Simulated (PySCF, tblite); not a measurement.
# C5H15GeN: geometry, infrared bands and NMR shifts

Aim: predict the infrared bands and NMR shifts of C5H15GeN (`C[CH](C)[GeH2][N](C)C`).

The runs use tblite 0.8.0 and PySCF 2.14.0, with density-fitted response routines of our own; the level of theory stands in each step. All values are computed, except where a source is named. Atoms are numbered from 0 throughout.

## 1. The starting structure

22 atoms, charge 0, multiplicity 1; geometry from: force field or distance geometry start.

Bonds of the start (Å): C0–C1 1.48, C1–C2 1.52, C1–Ge3 1.92, Ge3–N4 1.80, N4–C5 1.42, N4–C6 1.43, C0–H7 1.12, C0–H8 1.13, C0–H9 1.10, C1–H10 1.13, C2–H11 1.11, C2–H12 1.11, C2–H13 1.11, Ge3–H14 1.57, Ge3–H15 1.59, C5–H16 1.09, C5–H17 1.12, C5–H18 1.13, C6–H19 1.10, C6–H20 1.13, C6–H21 1.13.

## 2. Relaxing the molecule with GFN2-xTB

The job: settings as JSON, then the geometry in Å.

```
{"job": {"kind": "relax", "xc": "GFN2-xTB", "basis": "xTB"}, "charge": 0, "multiplicity": 1}
C     -1.530100    -0.576600    -1.279100
C     -1.483300    -0.501000     0.202700
C     -2.653300     0.343000     0.689100
Ge     0.081800     0.310000     0.956100
N      1.676400    -0.035400     0.204800
C      1.748300    -0.815500    -0.977200
C      2.730300     0.903900     0.437800
H     -2.588900    -0.554900    -1.638700
H     -1.079200    -1.558000    -1.595600
H     -0.947900     0.269100    -1.686900
H     -1.652000    -1.510200     0.693200
H     -3.120900    -0.047400     1.618300
H     -3.450700     0.434400    -0.074000
H     -2.233100     1.349800     0.879800
H     -0.199200     1.849500     1.041400
H      0.156300    -0.186100     2.463900
H      1.224900    -1.772500    -0.972900
H      1.528300    -0.250400    -1.919900
H      2.838500    -1.101900    -1.090800
H      3.475500     1.011100    -0.369900
H      3.218800     0.552600     1.398600
H      2.249200     1.905800     0.617700
```

Run with:

```
OMP_NUM_THREADS=1 python probes_run.py task.json out
```

The driver reads the jobs from task.json and runs them one after another.

The log of the run:

```text
step      E/eV     max force
  0    -629.95134    2.715
  1    -630.27849    0.974
  2    -630.37894    0.685
  3    -630.43484    0.504
  4    -630.48244    0.537
  5    -630.51271    0.390
  6    -630.53323    0.334
  7    -630.55029    0.332
  8    -630.56621    0.347
  9    -630.57716    0.262
 10    -630.58489    0.175
 11    -630.59188    0.195
 12    -630.59962    0.265
 13    -630.60730    0.305
 14    -630.61272    0.197
 15    -630.61627    0.150
 16    -630.61987    0.142
 17    -630.62437    0.212
 18    -630.62977    0.239
 19    -630.63616    0.166
 20    -630.64399    0.267
 21    -630.65352    0.299
 22    -630.66534    0.362
 23    -630.67834    0.365
 24    -630.68823    0.283
 25    -630.69520    0.199
 26    -630.70217    0.276
 27    -630.70761    0.358
 28    -630.71468    0.283
 29    -630.72384    0.262
 30    -630.73389    0.241
 31    -630.74216    0.322
 32    -630.75255    0.270
 33    -630.76127    0.266
 34    -630.77005    0.291
 35    -630.77489    0.286
 36    -630.78652    0.274
 37    -630.79492    0.226
 38    -630.80374    0.167
 39    -630.81007    0.227
 40    -630.81747    0.244
 41    -630.82297    0.197
 42    -630.83086    0.225
 43    -630.83955    0.230
 44    -630.85143    0.203
 45    -630.86084    0.233
 46    -630.87163    0.204
 47    -630.87989    0.170
 48    -630.88614    0.166
 49    -630.88942    0.173
 50    -630.89371    0.159
 51    -630.89763    0.130
 52    -630.90167    0.101
 53    -630.90415    0.111
 54    -630.90673    0.109
 55    -630.90945    0.130
 56    -630.91203    0.107
 57    -630.91364    0.074
 58    -630.91489    0.069
 59    -630.91640    0.102
 60    -630.91844    0.125
 61    -630.92078    0.111
 62    -630.92311    0.094
 63    -630.92560    0.113
 64    -630.92876    0.172
 65    -630.93297    0.193
 66    -630.93756    0.139
 67    -630.94132    0.116
 68    -630.94396    0.113
 69    -630.94605    0.162
 70    -630.94801    0.152
 71    -630.94937    0.098
 72    -630.95029    0.072
 73    -630.95105    0.063
 74    -630.95261    0.098
 75    -630.95394    0.118
 76    -630.95580    0.108
 77    -630.95742    0.090
 78    -630.95871    0.089
 79    -630.96035    0.109
 80    -630.96229    0.101
 81    -630.96372    0.085
 82    -630.96468    0.084
 83    -630.96567    0.077
 84    -630.96692    0.123
 85    -630.96845    0.117
 86    -630.97024    0.067
 87    -630.97091    0.055
 88    -630.97141    0.055
 89    -630.97193    0.048
 90    -630.97246    0.048
 91    -630.97294    0.057
 92    -630.97348    0.066
 93    -630.97431    0.074
 94    -630.97572    0.090
 95    -630.97782    0.092
 96    -630.98004    0.088
 97    -630.98191    0.099
 98    -630.98365    0.088
 99    -630.98532    0.078
100    -630.98690    0.094
101    -630.98814    0.090
102    -630.98911    0.082
103    -630.98993    0.069
104    -630.99083    0.070
105    -630.99180    0.099
106    -630.99261    0.113
107    -630.99356    0.070
108    -630.99500    0.067
109    -630.99611    0.078
110    -630.99736    0.067
111    -630.99822    0.056
112    -630.99892    0.054
113    -630.99953    0.056
114    -631.00002    0.043
115    -631.00039    0.044
116    -631.00064    0.052
117    -631.00087    0.049
118    -631.00116    0.051
119    -631.00151    0.055
120    -631.00183    0.035
121    -631.00209    0.038
122    -631.00234    0.036
123    -631.00265    0.051
124    -631.00299    0.048
125    -631.00328    0.035
126    -631.00354    0.039
127    -631.00380    0.042
128    -631.00409    0.047
129    -631.00432    0.029
130    -631.00445    0.027
131    -631.00454    0.026
132    -631.00464    0.031
133    -631.00479    0.037
134    -631.00495    0.026
135    -631.00510    0.023
136    -631.00523    0.023
137    -631.00534    0.022
138    -631.00544    0.017
139    -631.00551    0.013
140    -631.00556    0.014
141    -631.00559    0.014
142    -631.00563    0.013
143    -631.00566    0.013
144    -631.00571    0.015
145    -631.00577    0.016
146    -631.00584    0.015
147    -631.00591    0.016
148    -631.00598    0.017
149    -631.00606    0.017
150    -631.00613    0.016
151    -631.00617    0.012
152    -631.00620    0.011
153    -631.00622    0.012
154    -631.00624    0.013
155    -631.00627    0.013
156    -631.00631    0.016
157    -631.00634    0.017
158    -631.00636    0.012
159    -631.00637    0.005
```

Relaxation path: (not every step is listed)

| step | energy from step 0 (eV) | largest force (eV/Å) |
| --- | --- | --- |
| 0 | 0.0000 | 2.7150 |
| 1 | -0.3272 | 0.9738 |
| 2 | -0.4276 | 0.6849 |
| 3 | -0.4835 | 0.5040 |
| 4 | -0.5311 | 0.5370 |
| 5 | -0.5614 | 0.3903 |
| 6 | -0.5819 | 0.3342 |
| 7 | -0.5990 | 0.3324 |
| 8 | -0.6149 | 0.3472 |
| 22 | -0.7140 | 0.3616 |
| 36 | -0.8352 | 0.2743 |
| 50 | -0.9424 | 0.1588 |
| 64 | -0.9774 | 0.1718 |
| 78 | -1.0074 | 0.0893 |
| 92 | -1.0221 | 0.0659 |
| 106 | -1.0413 | 0.1130 |
| 120 | -1.0505 | 0.0347 |
| 134 | -1.0536 | 0.0263 |
| 148 | -1.0546 | 0.0175 |
| 154 | -1.0549 | 0.0132 |
| 155 | -1.0549 | 0.0127 |
| 156 | -1.0550 | 0.0158 |
| 157 | -1.0550 | 0.0171 |
| 158 | -1.0550 | 0.0118 |
| 159 | -1.0550 | 0.0054 |

Distances of close pairs at the start and the end, largest changes first:

| bond | before (Å) | after (Å) | change (Å) |
| --- | --- | --- | --- |
| C1–Ge3 | 1.917 | 2.000 | +0.083 |
| Ge3–H14 | 1.567 | 1.509 | -0.058 |
| Ge3–H15 | 1.589 | 1.532 | -0.057 |
| Ge3–N4 | 1.796 | 1.837 | +0.040 |
| C1–H10 | 1.135 | 1.095 | -0.040 |
| C0–C1 | 1.484 | 1.523 | +0.038 |
| C0–H8 | 1.125 | 1.088 | -0.037 |
| C6–H21 | 1.126 | 1.089 | -0.037 |

The final coordinates are the input of the step that follows.

## 3. Vibrational analysis with GFN2-xTB

The job: settings as JSON, then the geometry in Å.

```
{"job": {"kind": "ir", "xc": "GFN2-xTB", "basis": "xTB"}, "charge": 0, "multiplicity": 1}
C     -1.632645     0.089376    -1.403766
C     -1.518078    -0.388724     0.037457
C     -2.783405    -0.067053     0.823401
Ge     0.072272     0.443762     0.919798
N      1.561866     0.149259    -0.113417
C      1.910848    -1.202659    -0.489466
C      2.736573     0.968444     0.085203
H     -2.476470    -0.385322    -1.903929
H     -0.724893    -0.142587    -1.957848
H     -1.780589     1.168002    -1.431164
H     -1.388201    -1.475958     0.035381
H     -2.697946    -0.415565     1.851568
H     -3.651464    -0.543576     0.369050
H     -2.954018     1.008028     0.842428
H     -0.010916     1.949678     0.972072
H      0.187086    -0.025656     2.373891
H      1.003959    -1.787525    -0.634244
H      2.470515    -1.191239    -1.429689
H      2.530845    -1.703161     0.266174
H      3.311957     1.013140    -0.843949
H      3.394378     0.581444     0.874362
H      2.427915     1.977277     0.355055
```

The log of the run:

```text
mode    cm-1     km/mol
  1      46.0      0.25
  2      52.4      0.37
  3      87.7      0.05
  4     165.1      5.29
  5     201.8      0.46
  6     211.8      0.00
  7     222.0      0.00
  8     231.2      0.22
  9     253.8      0.06
 10     270.1      1.85
 11     292.1     10.91
 12     333.0     11.00
 13     363.2     16.38
 14     447.0     63.28
 15     521.8     48.11
 16     543.0     26.11
 17     604.6     68.39
 18     686.0    277.76
 19     825.8    225.13
 20     928.9      7.72
 21     940.3      4.45
 22     977.9     83.08
 23     989.7      0.96
 24    1029.6     14.66
 25    1052.4      0.66
 26    1091.2      1.36
 27    1130.3      5.14
 28    1136.4      1.13
 29    1169.5      1.90
 30    1193.0     44.82
 31    1239.4     17.61
 32    1249.9      6.76
 33    1303.3      0.13
 34    1407.1      3.65
 35    1415.9      1.04
 36    1419.0      0.80
 37    1424.3      2.32
 38    1475.8      1.14
 39    1483.1      4.07
 40    1489.9      0.51
 41    1497.2      1.59
 42    1500.7      4.26
 43    1503.7      7.73
 44    1504.4      4.78
 45    1511.5      0.87
 46    1759.4    491.72
 47    1949.7    438.62
 48    2869.9     54.34
 49    2872.6    111.74
 50    2909.3     54.73
 51    2939.6     27.33
 52    2944.5    118.39
 53    2999.7      7.32
 54    3003.1     28.34
 55    3004.2    127.99
 56    3006.1     29.99
 57    3008.2     13.07
 58    3012.5     55.90
 59    3018.0     37.52
 60    3021.1     22.77
```

The strongest bands and the atoms that carry them (share of the mass-weighted mode):

| cm⁻¹ | km/mol | atoms |
| --- | --- | --- |
| 686 | 277.8 | H14 72 %, H15 20 % |
| 826 | 225.1 | H14 55 %, H15 43 % |
| 978 | 83.1 | N4 23 %, C6 22 %, C5 21 %, H16 15 % |
| 1759 | 491.7 | H15 96 % |
| 1950 | 438.6 | H14 96 % |
| 2873 | 111.7 | H20 85 % |
| 2944 | 118.4 | H19 74 %, H17 14 % |
| 3004 | 128.0 | H12 49 %, H7 21 % |

## 4. Nuclear shieldings: PBE0/pcSseg-1

The job, as its differences from that of step 3:

```diff
@@ -1,2 +1,2 @@
-{"job": {"kind": "ir", "xc": "GFN2-xTB", "basis": "xTB"}, "charge": 0, "multiplicity": 1}
+{"job": {"kind": "nmr", "xc": "PBE0", "basis": "pcSseg-1"}, "charge": 0, "multiplicity": 1}
 C     -1.632645     0.089376    -1.403766
```

With the program's defaults for keys left out, this is: GIAO PBE0/pcSseg-1 NMR shielding, non-relativistic, gas phase.

The log of the run:

```text
coarse grid: 75520 points
cycle   1  E = -2330.3874932035  dE = -2.433e-01  |g| = 9.480e-01  |ddm| = 4.020e+00
cycle   2  E = -2330.3313306728  dE =  5.616e-02  |g| = 1.042e+00  |ddm| = 1.240e+00
cycle   3  E = -2330.4761037434  dE = -1.448e-01  |g| = 1.475e-01  |ddm| = 8.334e-01
cycle   4  E = -2330.4799864721  dE = -3.883e-03  |g| = 6.276e-02  |ddm| = 1.625e-01
cycle   5  E = -2330.4807108660  dE = -7.244e-04  |g| = 1.012e-02  |ddm| = 5.773e-02
cycle   6  E = -2330.4807341330  dE = -2.327e-05  |g| = 3.008e-03  |ddm| = 1.300e-02
cycle   7  E = -2330.4807361881  dE = -2.055e-06  |g| = 7.916e-04  |ddm| = 3.002e-03
final grid: 160656 points
cycle   8  E = -2330.4807247403  dE = -3.917e-08  |g| = 9.522e-04  |ddm| = 2.760e-03
cycle   9  E = -2330.4807245776  dE =  1.627e-07  |g| = 1.282e-03  |ddm| = 2.041e-03
cycle  10  E = -2330.4807249614  dE = -3.838e-07  |g| = 1.162e-04  |ddm| = 1.148e-03
cycle  11  E = -2330.4807249645  dE = -3.080e-09  |g| = 2.886e-05  |ddm| = 1.425e-04
cycle  12  E = -2330.4807249646  dE = -1.464e-10  |g| = 3.511e-06  |ddm| = 2.258e-05
converged SCF energy = -2330.4807249646

GIAO shielding tensors (ppm)
atom      isotropic    diamagn.    paramagn.     s11        s22        s33       span
  0 C      165.439     248.727     -83.288    154.618    156.735    184.964     30.346
  1 C      166.014     250.350     -84.336    156.821    169.017    172.204     15.383
  2 C      167.135     246.465     -79.329    153.826    159.057    188.522     34.696
  3 Ge    1362.517    2759.153   -1396.636   1237.481   1306.179   1543.890    306.409
  4 N      248.693     330.404     -81.711    212.081    264.758    269.241     57.160
  5 C      144.369     246.788    -102.419    119.421    128.261    185.425     66.004
  6 C      141.293     243.691    -102.399    117.232    120.669    185.978     68.746
  7 H       30.497      30.487       0.010     26.095     27.443     37.954     11.860
  8 H       29.985      32.692      -2.707     23.890     30.478     35.586     11.696
  9 H       30.818      32.001      -1.183     26.891     29.006     36.557      9.666
 10 H       30.212      34.152      -3.940     26.308     28.985     35.342      9.034
 11 H       30.386      29.828       0.558     24.863     28.709     37.585     12.722
 12 H       30.414      28.768       1.646     25.914     27.401     37.927     12.013
 13 H       30.861      30.192       0.669     26.432     29.331     36.818     10.386
 14 H       27.693      32.605      -4.912     21.266     23.828     37.986     16.720
 15 H       26.874      31.515      -4.641     20.120     22.591     37.911     17.791
 16 H       28.992      32.923      -3.930     22.871     29.440     34.665     11.794
 17 H       29.171      30.602      -1.431     24.839     26.186     36.486     11.647
 18 H       29.364      30.363      -0.999     24.848     26.695     36.549     11.701
 19 H       29.059      29.026       0.033     24.232     26.317     36.628     12.396
 20 H       29.269      28.589       0.679     24.450     26.806     36.549     12.099
 21 H       28.902      30.144      -1.242     23.653     27.314     35.740     12.087
```

Wall time 89 s (1 thread of Arm Neoverse N1, shared host); peak memory 0.91 GiB.

Shifts follow as δ = σ(reference) − σ, with reference shieldings (ppm) from runs at the same level and on the same kind of geometry: ¹H TMS 31.72, ¹³C TMS 186.9, ¹⁵N NH3 267.7, ⁷³Ge GeMe4 1331. The references are single molecules in the gas phase, so shifts against H2O, NH3, PH3, H3PO4 or CFCl3 are not on the usual liquid scales and can be off by tens of ppm. Atoms listed in one row are averaged.

| atoms | environment | σ (ppm) | δ (ppm) |
| --- | --- | --- | --- |
| C5, C6 | methyl carbon bonded to N | 142.8 | 44.1 |
| C1 | sp3 CH bonded to Ge | 166.0 | 20.9 |
| C0, C2 | methyl carbon | 166.3 | 20.6 |
| H14, H15 | hydrogen on a germanium bonded to C, N | 27.28 | 4.43 |
| H16, H17, H18, H19, H20, H21 | hydrogen on a methyl carbon bonded to N | 29.13 | 2.59 |
| H10 | hydrogen on an sp3 CH bonded to Ge | 30.21 | 1.51 |
| H7, H8, H9, H11, H12, H13 | hydrogen on a methyl carbon | 30.49 | 1.22 |
| Ge3 | germanium bonded to C, N, 2 H | 1363 | -32 |
| N4 | nitrogen bonded to 2 C, Ge | 248.7 | 19.0 |

Charges from the same density, by scheme (e):

| atoms | Mulliken | IAO | Hirshfeld | ESP fit |
| --- | --- | --- | --- | --- |
| C0, C2 | -0.21 | -0.41 | -0.12 | -0.50 |
| C1 | -0.62 | -0.32 | -0.09 | 0.23 |
| Ge3 | 0.66 | 0.71 | 0.37 | 0.27 |
| N4 | -0.86 | -0.47 | -0.18 | -0.14 |
| C5, C6 | -0.07 | -0.30 | -0.08 | -0.41 |

Mayer bond orders: C0–C1 1.01, C1–C2 1.02, C1–Ge3 0.91, Ge3–N4 0.83, N4–C5 0.96, N4–C6 0.97.

## 5. Outcome

| quantity | value |
| --- | --- |
| strongest single infrared mode (GFN2-xTB) | 1759 cm⁻¹, 492 km/mol |
| zero-point energy (GFN2-xTB) | 116.9 kcal/mol |
| ¹³C shifts against TMS (PBE0/pcSseg-1, means over atoms taken as alike) | 44.1, 20.9, 20.6 ppm |
| ¹H shifts against TMS (PBE0/pcSseg-1, means over atoms taken as alike) | 4.43, 2.59, 1.51, 1.22 ppm |
| ⁷³Ge shifts against GeMe4 (PBE0/pcSseg-1) | -32 ppm |
| ¹⁵N shifts against NH3 (PBE0/pcSseg-1) | 19.0 ppm |

In words: Relaxing lowered the energy by 1.055 eV in 159 steps; the close pair that moved most is C1–Ge3, from 1.917 to 2.000 Å. All 60 modes are real, so the xTB geometry is a minimum. The strongest single mode, at 1759 cm⁻¹, moves mainly H15. Unscaled tight-binding wavenumbers are off by several per cent, some by more. Its intensities can rank the bands wrongly. The most deshielded carbon is C5, C6 (mean) (methyl carbon bonded to N), at 44.1 ppm: deshielded by the electronegative neighbour. At PBE0/pcSseg-1: The largest span, 306 ppm, is at Ge3, where the paramagnetic term is -1397 ppm. Spin-orbit coupling is left out, which matters for shieldings and couplings at and beside the heavy atoms.
